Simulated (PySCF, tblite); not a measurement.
# C₇H₂₁LiO₇Si₅, a fragment of a glass network (spiro 3-rings): infrared bands, interaction energy and NMR shifts

Aim: the infrared bands, interaction energy and NMR shifts of `C[Si]1(C)O[Si](C)(C)O[Si]2(O1)O[Si](C)(C)O[Si](C)([O-])O2` with `[Li+]`. It is drawn as: Si Si Si Si Si, CH3 ends, O bridges.

Computed with tblite 0.8.0 and PySCF 2.14.0; each step states its level. No surroundings beyond the atoms listed, unless a continuum is named. Atoms count from 0, parts from 1.

### 1 Starting point

41 atoms, charge 0, multiplicity 1; geometry: rigid parts in contact. Parts: 1 = atoms 0–39, `C[Si]1(C)O[Si](C)(C)O[Si]2(O1)O[Si](C)(C)O[Si](C)([O-])O2`, charge -1; 2 = atom 40, `[Li+]`, charge 1.

### 2 Docking the parts with GFN1-xTB

The job: settings as JSON, then the geometry in Å.

```
{"job": {"kind": "dock", "xc": "GFN1-xTB", "basis": "xTB"}, "charge": 0, "multiplicity": 1, "parts": [{"atoms": "0-39", "charge": -1, "multiplicity": 1}, {"atoms": "40-40", "charge": 1, "multiplicity": 1}]}
C     -2.481641    -0.550587    -2.967408
Si    -2.207751     0.621571    -1.469116
C     -2.827821     2.395434    -1.865415
O     -3.044569     0.028413    -0.150750
Si    -2.561613    -0.477775     1.367136
C     -3.049399    -2.322364     1.597684
C     -3.399031     0.625530     2.696620
O     -0.939180    -0.297447     1.391443
Si     0.275220     0.233468     0.344548
O     -0.638298     0.636630    -1.020961
O      1.322506    -1.000853    -0.004890
Si     2.982463    -1.135856     0.130347
C      3.378516    -2.614436     1.301062
C      3.705062    -1.492742    -1.622234
O      3.511477     0.268795     0.722676
Si     2.839396     1.806331     1.216002
C      3.295748     2.971504    -0.270456
O      3.207595     2.318846     2.609062
O      1.156904     1.443430     0.914913
H     -3.534257    -0.627903    -3.258983
H     -1.938564    -0.225683    -3.860786
H     -2.143826    -1.570687    -2.757906
H     -3.890726     2.425879    -2.126821
H     -2.291947     2.851053    -2.704357
H     -2.699672     3.073867    -1.015771
H     -2.738922    -2.721554     2.568687
H     -2.589729    -2.966274     0.840796
H     -4.129710    -2.487818     1.528733
H     -3.101847     0.355934     3.715193
H     -3.142717     1.682738     2.572953
H     -4.492299     0.567796     2.670017
H      4.454082    -2.768262     1.438157
H      2.959735    -2.469053     2.302003
H      2.976462    -3.564543     0.933515
H      3.470669    -0.694140    -2.333507
H      3.317682    -2.418846    -2.059858
H      4.795991    -1.588139    -1.616957
H      3.009760     2.565919    -1.245087
H      2.812128     3.951263    -0.188642
H      4.372124     3.170563    -0.321641
Li     2.522782     3.442498     4.431584
```

With the program's defaults for keys left out, this is: GFN1-xTB search for minima from random contacts, gas phase.

The run is started by

```sh
> OMP_NUM_THREADS=1 python cluster_run.py task.json out
```

One launch serves the whole session: the jobs run in the order shown.

Standard output:

```text
step      E/eV     max force
  0   -1893.22540    3.165
  1   -1893.44510    1.859
  2   -1893.53166    1.865
  3   -1893.86074    1.709
  4   -1894.08149    1.053
  5   -1894.14396    1.652
  6   -1894.20809    0.817
  7   -1894.23777    0.783
  8   -1894.25987    0.349
  9   -1894.27352    0.297
 10   -1894.28424    0.226
 11   -1894.29020    0.192
 12   -1894.29580    0.256
 13   -1894.30048    0.201
 14   -1894.30448    0.157
 15   -1894.30758    0.141
 16   -1894.31035    0.162
 17   -1894.31257    0.129
 18   -1894.31410    0.084
 19   -1894.31537    0.073
 20   -1894.31682    0.140
 21   -1894.31852    0.162
 22   -1894.32021    0.113
 23   -1894.32169    0.079
 24   -1894.32311    0.078
 25   -1894.32464    0.117
 26   -1894.32607    0.104
 27   -1894.32717    0.087
 28   -1894.32807    0.073
 29   -1894.32902    0.087
 30   -1894.33014    0.099
 31   -1894.33117    0.090
 32   -1894.33180    0.048
 33   -1894.33218    0.049
 34   -1894.33254    0.053
 35   -1894.33304    0.069
 36   -1894.33367    0.077
 37   -1894.33437    0.057
 38   -1894.33510    0.084
 39   -1894.33594    0.104
 40   -1894.33699    0.091
 41   -1894.33816    0.076
 42   -1894.33932    0.083
 43   -1894.34049    0.089
 44   -1894.34199    0.120
 45   -1894.34433    0.142
 46   -1894.34794    0.203
 47   -1894.35272    0.215
 48   -1894.35865    0.222
 49   -1894.36186    0.264
 50   -1894.36751    0.262
 51   -1894.37481    0.244
 52   -1894.38841    0.280
 53   -1894.39497    0.296
 54   -1894.40892    0.217
 55   -1894.41343    0.338
 56   -1894.42538    0.248
 57   -1894.44189    0.251
 58   -1894.45011    0.197
 59   -1894.45462    0.227
 60   -1894.46112    0.118
 61   -1894.46445    0.112
 62   -1894.46776    0.124
 63   -1894.47048    0.107
 64   -1894.47394    0.109
 65   -1894.47652    0.100
 66   -1894.47869    0.084
 67   -1894.48049    0.094
 68   -1894.48228    0.103
 69   -1894.48384    0.089
 70   -1894.48529    0.078
 71   -1894.48693    0.075
 72   -1894.48901    0.081
 73   -1894.49155    0.091
 74   -1894.49442    0.107
 75   -1894.49741    0.110
 76   -1894.50029    0.106
 77   -1894.50282    0.102
 78   -1894.50515    0.098
 79   -1894.50797    0.107
 80   -1894.51212    0.137
 81   -1894.51764    0.158
 82   -1894.52468    0.176
 83   -1894.53153    0.192
 84   -1894.53758    0.155
 85   -1894.54278    0.170
 86   -1894.54834    0.130
 87   -1894.55288    0.155
 88   -1894.55781    0.200
 89   -1894.56304    0.173
 90   -1894.56888    0.142
 91   -1894.57378    0.157
 92   -1894.57779    0.178
 93   -1894.58019    0.181
 94   -1894.58244    0.112
 95   -1894.58499    0.101
 96   -1894.58781    0.158
 97   -1894.59101    0.188
 98   -1894.59467    0.168
 99   -1894.59828    0.125
100   -1894.60165    0.106
101   -1894.60453    0.156
102   -1894.60704    0.114
103   -1894.60944    0.096
104   -1894.61164    0.090
105   -1894.61366    0.118
106   -1894.61568    0.091
107   -1894.61786    0.098
108   -1894.62015    0.111
109   -1894.62233    0.098
110   -1894.62412    0.089
111   -1894.62558    0.066
112   -1894.62686    0.073
113   -1894.62837    0.088
114   -1894.63010    0.109
115   -1894.63207    0.107
116   -1894.63409    0.097
117   -1894.63622    0.114
118   -1894.63869    0.122
119   -1894.64167    0.144
120   -1894.64481    0.137
121   -1894.64779    0.109
122   -1894.65056    0.124
123   -1894.65375    0.152
124   -1894.65800    0.175
125   -1894.66289    0.156
126   -1894.66663    0.117
127   -1894.66938    0.093
128   -1894.67160    0.124
129   -1894.67405    0.151
130   -1894.67698    0.131
131   -1894.68061    0.105
132   -1894.68450    0.123
133   -1894.68866    0.127
134   -1894.69299    0.148
135   -1894.69828    0.173
136   -1894.70332    0.153
137   -1894.70778    0.142
138   -1894.71111    0.135
139   -1894.71521    0.125
140   -1894.72123    0.149
141   -1894.72668    0.187
142   -1894.73153    0.136
143   -1894.73489    0.117
144   -1894.73780    0.103
145   -1894.74090    0.121
146   -1894.74449    0.118
147   -1894.74852    0.119
148   -1894.75208    0.131
149   -1894.75615    0.141
150   -1894.76171    0.177
151   -1894.76921    0.176
152   -1894.77488    0.130
153   -1894.78029    0.132
154   -1894.78466    0.138
155   -1894.78856    0.115
156   -1894.79180    0.106
157   -1894.79446    0.109
158   -1894.79668    0.086
159   -1894.79855    0.083
160   -1894.80001    0.102
161   -1894.80125    0.105
162   -1894.80241    0.071
163   -1894.80353    0.071
164   -1894.80450    0.064
165   -1894.80539    0.091
166   -1894.80635    0.090
167   -1894.80741    0.050
168   -1894.80840    0.046
169   -1894.80927    0.068
170   -1894.81019    0.095
171   -1894.81126    0.088
172   -1894.81240    0.068
173   -1894.81350    0.056
174   -1894.81468    0.068
175   -1894.81613    0.097
176   -1894.81788    0.090
177   -1894.81966    0.077
178   -1894.82115    0.062
179   -1894.82239    0.064
180   -1894.82358    0.067
181   -1894.82472    0.070
182   -1894.82574    0.062
183   -1894.82666    0.054
184   -1894.82758    0.054
185   -1894.82851    0.067
186   -1894.82939    0.062
187   -1894.83019    0.063
188   -1894.83094    0.054
189   -1894.83172    0.074
190   -1894.83253    0.080
191   -1894.83332    0.055
192   -1894.83394    0.046
193   -1894.83444    0.039
194   -1894.83485    0.043
195   -1894.83530    0.041
196   -1894.83587    0.063
197   -1894.83656    0.065
198   -1894.83723    0.052
199   -1894.83773    0.038
200   -1894.83807    0.027
201   -1894.83807    0.027
202   -1894.84373    0.064
203   -1894.84449    0.025
204   -1894.84511    0.029
205   -1894.84519    0.033
206   -1894.84532    0.015
207   -1894.84535    0.012

distinct minima (kcal/mol above the one taken): 0.00 1.24 11.90
binding energy -183.375 kcal/mol
```

Run time: 2.2 min. Hardware: 1 thread of Arm Neoverse V1, shared host.

The steps of the relaxation:

| step | energy from step 0 (eV) | largest force (eV/Å) |
| --- | --- | --- |
| 0 | 0.0000 | 3.1649 |
| 8 | -1.0345 | 0.3489 |
| 16 | -1.0849 | 0.1620 |
| 24 | -1.0977 | 0.0785 |
| 32 | -1.1064 | 0.0478 |
| 40 | -1.1116 | 0.0913 |
| 48 | -1.1332 | 0.2220 |
| 56 | -1.2000 | 0.2486 |
| 64 | -1.2485 | 0.1091 |
| 72 | -1.2636 | 0.0809 |
| 80 | -1.2867 | 0.1364 |
| 88 | -1.3324 | 0.2000 |
| 96 | -1.3624 | 0.1581 |
| 104 | -1.3862 | 0.0905 |
| 112 | -1.4015 | 0.0737 |
| 120 | -1.4194 | 0.1365 |
| 128 | -1.4462 | 0.1238 |
| 136 | -1.4779 | 0.1524 |
| 144 | -1.5124 | 0.1037 |
| 152 | -1.5495 | 0.1300 |
| 160 | -1.5746 | 0.1025 |
| 168 | -1.5830 | 0.0463 |
| 176 | -1.5925 | 0.0899 |
| 184 | -1.6022 | 0.0540 |
| 192 | -1.6085 | 0.0455 |
| 200 | -1.6127 | 0.0275 |
| 207 | -1.6200 | 0.0115 |

Close pairs (by a distance rule), those that changed most:

```csv
bond,before (Å),after (Å),change (Å)
O7–Li40,5.934,1.929,-4.006
Si8–Li40,5.662,2.720,-2.942
Si15–Li40,3.622,2.511,-1.111
O17–Li40,2.248,1.727,-0.521
Si8–O9,1.692,1.649,-0.043
Si15–O17,1.529,1.571,+0.041
O7–Si8,1.689,1.729,+0.040
O14–Si15,1.749,1.710,-0.039
```

Bonds that formed: O7–Li40, O17–Li40.

Contacts between the parts in the structure taken on (a selection, picked against the atoms' radii; other short pairs can be missing):

```csv
atoms,distance (Å),kind (by distance and angle),angle (°)
O17···Li40,1.73,bonding distance,–
O7···Li40,1.93,bonding distance,–
Li40···O18,2.51,coordination,–
```

Minima and a leading contact of each: 0.00 kcal/mol, O17···Li40 1.73 Å (bond); 1.25 kcal/mol, O17···Li40 1.75 Å (bond); 11.90 kcal/mol, O17···Li40 1.68 Å (bond).

### 3 Harmonic vibrations: GFN1-xTB

The job: settings as JSON, then the geometry in Å.

```
{"job": {"kind": "ir", "xc": "GFN1-xTB", "basis": "xTB"}, "charge": 0, "multiplicity": 1, "parts": [{"atoms": "0-39", "charge": -1, "multiplicity": 1}, {"atoms": "40-40", "charge": 1, "multiplicity": 1}]}
C     -2.984941    -0.922708    -2.841901
Si    -2.460617     0.455084    -1.624763
C     -3.130061     2.178320    -2.112508
O     -2.974052     0.069693    -0.079512
Si    -2.227741    -0.255006     1.368268
C     -2.659134    -2.033237     1.937117
C     -2.694626     1.069075     2.682296
O     -0.608980    -0.115380     1.068264
Si     0.329345     0.313428    -0.318956
O     -0.806611     0.501597    -1.498920
O      1.429185    -0.877034    -0.609877
Si     3.010335    -1.075464    -0.081456
C      3.039578    -2.547088     1.152314
C      4.145965    -1.365921    -1.595173
O      3.376718     0.322761     0.685487
Si     2.517893     1.720102     1.169749
C      3.581828     3.241223     0.690418
O      1.963670     1.673353     2.638805
O      1.162844     1.642398     0.083328
H     -4.071170    -1.035435    -2.910919
H     -2.630790    -0.741730    -3.861598
H     -2.592098    -1.902129    -2.550874
H     -4.223468     2.213888    -2.146810
H     -2.782252     2.502166    -3.098483
H     -2.819152     2.956472    -1.407388
H     -2.177184    -2.311076     2.880341
H     -2.350182    -2.783477     1.201947
H     -3.733258    -2.176403     2.088085
H     -2.129004     0.941384     3.615699
H     -2.480746     2.085480     2.329290
H     -3.751017     1.058931     2.963124
H      4.032606    -2.729784     1.573977
H      2.371924    -2.371606     2.006291
H      2.718804    -3.490865     0.701439
H      4.103123    -0.535794    -2.308041
H      3.880050    -2.267633    -2.155947
H      5.198678    -1.476817    -1.316590
H      3.877112     3.222673    -0.361419
H      3.064491     4.191003     0.854602
H      4.507254     3.291731     1.271628
Li     0.498523     0.806303     2.350170
```

With the program's defaults for keys left out, this is: GFN1-xTB harmonic vibrations, gas phase.

Standard output:

```text
mode    cm-1     km/mol
  1      26.9      0.47
  2      32.9      0.18
  3      47.4      0.06
  4      58.7      0.35
  5      60.0      0.77
  6      90.9      0.28
  7      93.7      0.11
  8     103.9      7.72
  9     110.6      0.04
 10     111.5      0.10
 11     118.2      0.39
 12     119.1      8.21
 13     120.8      3.64
 14     123.3     10.19
 15     125.7      1.08
 16     130.4      5.14
 17     134.6      0.05
 18     141.5      2.31
 19     147.9      0.70
 20     152.4      0.65
 21     158.4      2.24
 22     163.9      1.98
 23     175.4      4.86
 24     181.1      3.00
 25     195.1      6.85
 26     209.2      0.29
 27     216.0     11.93
 28     244.0     22.48
 29     263.0     20.24
 30     292.7     26.41
 31     297.9      6.12
 32     303.2     12.93
 33     312.1     75.91
 34     317.2     70.82
 35     325.3     54.55
 36     347.3     49.03
 37     357.7     15.20
 38     370.8    167.12
 39     403.7     29.91
 40     453.0     79.25
 41     524.1     71.90
 42     544.5    109.83
 43     555.6     11.47
 44     573.1    218.89
 45     590.3    102.12
 46     595.8    137.92
 47     607.9     30.91
 48     635.4     16.42
 49     652.4     11.15
 50     661.1      0.35
 51     663.9      2.72
 52     666.1      5.67
 53     669.0     59.92
 54     673.5    100.39
 55     691.8      9.96
 56     694.2      0.16
 57     694.4      0.71
 58     708.3    159.33
 59     714.0    302.21
 60     722.3     91.00
 61     723.9    473.60
 62     740.1    409.21
 63     747.2    339.98
 64     748.3    207.65
 65     753.7    394.83
 66     756.0     78.11
 67     758.3    527.14
 68     764.8     30.22
 69     802.3    214.07
 70     835.4    154.51
 71     889.1    829.67
 72     925.9    662.20
 73     939.3    560.93
 74     951.7   1168.60
 75    1054.8    426.97
 76    1337.2     37.64
 77    1341.6     34.49
 78    1341.8     25.09
 79    1342.7     57.34
 80    1345.4     63.79
 81    1345.6     57.93
 82    1346.9     30.65
 83    1448.2      2.10
 84    1453.4      0.03
 85    1454.8      3.63
 86    1455.9      6.01
 87    1456.7      0.16
 88    1458.6      2.09
 89    1459.0      0.86
 90    1459.3      4.88
 91    1459.6      2.48
 92    1459.7      2.14
 93    1462.6      1.17
 94    1465.4      1.60
 95    1467.5      1.30
 96    1468.7      1.40
 97    2937.6     28.21
 98    2949.8     21.83
 99    2967.6     26.53
100    2976.6      4.25
101    2977.4      5.57
102    2977.9      5.12
103    2980.8      3.50
104    2990.0     11.10
105    2999.1     23.62
106    3003.9     21.89
107    3006.8     18.29
108    3006.9     21.67
109    3009.7     23.58
110    3010.3     19.35
111    3011.3     18.66
112    3012.0     19.39
113    3013.0     26.02
114    3014.2     24.16
115    3014.4     30.90
116    3015.5     26.98
117    3025.5     24.95
```

Wall time 22 s (1 thread of Arm Neoverse V1, shared host); peak memory 0.2 GiB.

The strongest bands and the atoms that carry them:

```csv
cm⁻¹,km/mol,atoms
724,473.6,"Si1 40 %, C0 15 %, C2 14 %, H21 12 %"
758,527.1,"Si1 15 %, H22 14 %, H19 14 %, H24 11 %"
889,829.7,"O3 38 %, O7 22 %"
926,662.2,"O10 40 %, O14 20 %"
939,560.9,"O18 37 %, O14 19 %, O9 11 %"
952,1168.6,"O9 49 %, Si8 16 %, O3 11 %"
```

Strongest bands of the parts alone (cm⁻¹, km/mol): part 1: 922 (773), 939 (803), 977 (736).

On forming the cluster at 298.15 K and 1 atm (harmonic, kcal/mol): zero-point energy +0.55, all enthalpy terms beyond the electronic energy -0.05, −TΔS +7.83.

(Continued in part 2 of 3.)
